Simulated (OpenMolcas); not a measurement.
**ROCCSD/ANO-R0 (DKH3) run of GeNH3 (SMILES [N][GeH3])**

Aim: the vertical ionisation energy of GeNH3 at ROCCSD/ANO-R0 (DKH3), from 2 runs. 

Program for the calculation: OpenMolcas 26.06.

### Step 1. Starting point

GeNH3: 5 atoms, total charge 0, spin state triplet. SMILES: `[N][GeH3]`. The shape comes from GFN2-xTB, which is rough for such elements, and wasn't checked as a minimum.

Bond lengths: N1–Ge2 1.735 Å, Ge2–H3 1.504 Å, Ge2–H4 1.504 Å, Ge2–H5 1.504 Å. Angles: N1–Ge2–H3 111.9°, N1–Ge2–H4 111.9°, N1–Ge2–H5 111.9°, H3–Ge2–H4 106.9°, H3–Ge2–H5 106.9°, H4–Ge2–H5 106.9°.

### Step 2. The energy at ROCCSD/ANO-R0 (DKH3)

Input file struct.xyz:

```xyz
5

N     -0.957900     0.020900     1.433700
Ge     0.005750    -0.000130    -0.008750
H     -0.726050     0.592710    -1.180850
H      0.400050    -1.397520    -0.399400
H      1.278160     0.784040     0.155290
```

Input file run.input:

```
>>> EXPORT MOLCAS_PRINT=2
&gateway
coord = struct.xyz
basis = ANO-R0
group = NoSym
&seward
relativistic = R03O02
expert
&scf
uhf
spin = 3
prorbitals = 1
&rasscf
fileorb = $Project.UnaOrb
spin = 3
nactel = 2 0 0
inactive = 20
ras2 = 2
outorbitals = Canonical
orblisting = Nothing
&motra
jobiph
frozen = 10
&ccsdt
ccsd
iterations = 50
extrapolation = 5 4
```

Command:

```console
export MOLCAS_MEM=1860
pymolcas run.input > run.log
```

Standard output:

```text
--- Start Module: gateway ---
[...]
--- Stop Module: gateway /rc=_RC_ALL_IS_WELL_ ---
[...]
 ###    WARNING:  EXPERT option is ON!                                       ###
 ###############################################################################
               SEWARD will generate:
[...]
      Basis functions           26
[...]
       Convergence after  15 Iterations
[...]
::    Total SCF energy                              -2152.8387674633
[...]
      Total spin, S                                     1.0091729927
[...]
      Number of active orbitals                  2
[...]
      Spin quantum number                      1.0
[...]
      Active orbitals                            2
[...]
      Number of CSFs                             1
[...]
      Number of root(s) required                 1
[...]
      Convergence after  7 iterations
[...]
      printout of CI-coefficients larger than  0.05 for root  1
      energy=   -2152.833701
      conf/sym  11     Coeff  Weight
             1  uu   1.00000 1.00000
      Natural orbitals and occupation numbers for root  1
      sym 1:   1.000000   1.000000
      ************************************************************************************************************************
      *                                                    Final results                                                     *
[...]
::    RASSCF root number  1 Total energy:  -2152.83370062
[...]
      Total electronic charge=   42.000000
      Total            charge=   -0.000000
[...]
      Dipole Moment (debye):
      Origin of the operator (angstrom)=   -0.1323    0.0029    0.1978
                   X= -5.8309E-01               Y=  1.2762E-02               Z=  8.7207E-01           Total=  1.0491E+00
      Quadrupole Moment (debye*angstrom):
[...]
--- Start Module: motra ---
[...]
      *** WARNING: Default frozen orbitals is overwritten by user input.
      *** Default values:  15
[...]
--- Stop Module: motra /rc=_RC_ALL_IS_WELL_ ---
--- Start Module: ccsdt ---
[...]
      Convergence after                    15  Iterations
      Total energy (diff) :   -2152.90199783      -0.00000007
[...]
--- Stop Module: ccsdt /rc=_RC_ALL_IS_WELL_ ---
[...]
```

Run time: 6.6 s. Hardware: 1 thread of Intel Xeon Platinum 8259CL at 2.50GHz (Skylake/Cascade Lake), shared host; peak memory 0.41 GiB.

### Step 3. The doublet cation, same level

struct.xyz is that of step 2.

Input file run.input:

```
* GeH3N CCSD

&GATEWAY
 Coord=struct.xyz
 Basis=ANO-R0
 Group=NoSym

&SEWARD
 Relativistic=R03O02
 Expert

&SCF
 UHF
 Charge=1
 Spin=2
 PrOrbitals=1

&RASSCF
 FileOrb=$Project.UnaOrb
 Spin=2
 Nactel=1 0 0
 Inactive=20
 Ras2=1
 OutOrbitals=Canonical
 OrbListing=Nothing

&MOTRA
 JobIph
 Frozen=10

&CCSDT
 CCSD
 Iterations=50
 Extrapolation=5 4
```

Command:

```console
export MOLCAS_MEM=1860
pymolcas run.input > run.log
```

Standard output:

```text
--- Start Module: gateway ---
[...]
--- Stop Module: gateway /rc=_RC_ALL_IS_WELL_ ---
[...]
 ###    WARNING:  EXPERT option is ON!                                       ###
 ###############################################################################
               SEWARD will generate:
[...]
      Basis functions           26
[...]
       Convergence after  29 Iterations
[...]
::    Total SCF energy                              -2152.4040991256
[...]
      Total spin, S                                     0.5050208221
[...]
      Number of active orbitals                  1
[...]
      Spin quantum number                      0.5
[...]
      Active orbitals                            1
[...]
      Number of CSFs                             1
[...]
      Number of root(s) required                 1
[...]
      Convergence after  9 iterations
[...]
      printout of CI-coefficients larger than  0.05 for root  1
      energy=   -2152.402436
      conf/sym  1     Coeff  Weight
             1  u   1.00000 1.00000
      Natural orbitals and occupation numbers for root  1
      sym 1:   1.000000
      ************************************************************************************************************************
      *                                                    Final results                                                     *
[...]
::    RASSCF root number  1 Total energy:  -2152.40243555
[...]
      Total electronic charge=   41.000000
      Total            charge=    1.000000
[...]
      Dipole Moment (debye):
      Origin of the operator (angstrom)=   -0.1323    0.0029    0.1978
                   X= -8.6629E-01               Y= -3.9918E-01               Z=  1.3309E+00           Total=  1.6374E+00
      Center of Charge (angstrom)
[...]
--- Start Module: motra ---
[...]
      *** WARNING: Default frozen orbitals is overwritten by user input.
      *** Default values:  15
[...]
--- Stop Module: motra /rc=_RC_ALL_IS_WELL_ ---
--- Start Module: ccsdt ---
[...]
      Convergence after                    43  Iterations
      Total energy (diff) :   -2152.49197496      -0.00000008
[...]
--- Stop Module: ccsdt /rc=_RC_ALL_IS_WELL_ ---
[...]
```

Wall time 8.1 s (1 thread of Intel Xeon Platinum 8259CL at 2.50GHz (Skylake/Cascade Lake), shared host); peak memory 0.41 GiB.

### Step 4. Summary of results

Level: ROCCSD/ANO-R0 (DKH3), 10 core orbitals frozen.

| quantity | value |
| --- | --- |
| triplet GeNH3: total energy | -2152.90200 Eh |
| doublet cation: total energy | -2152.49197 Eh |
| vertical ionisation energy (to the doublet cation) | 11.157 eV |

The vertical ionisation energy comes to 11.16 eV (257 kcal/mol). In a minimal basis such a difference can be off by several eV, whatever the method.
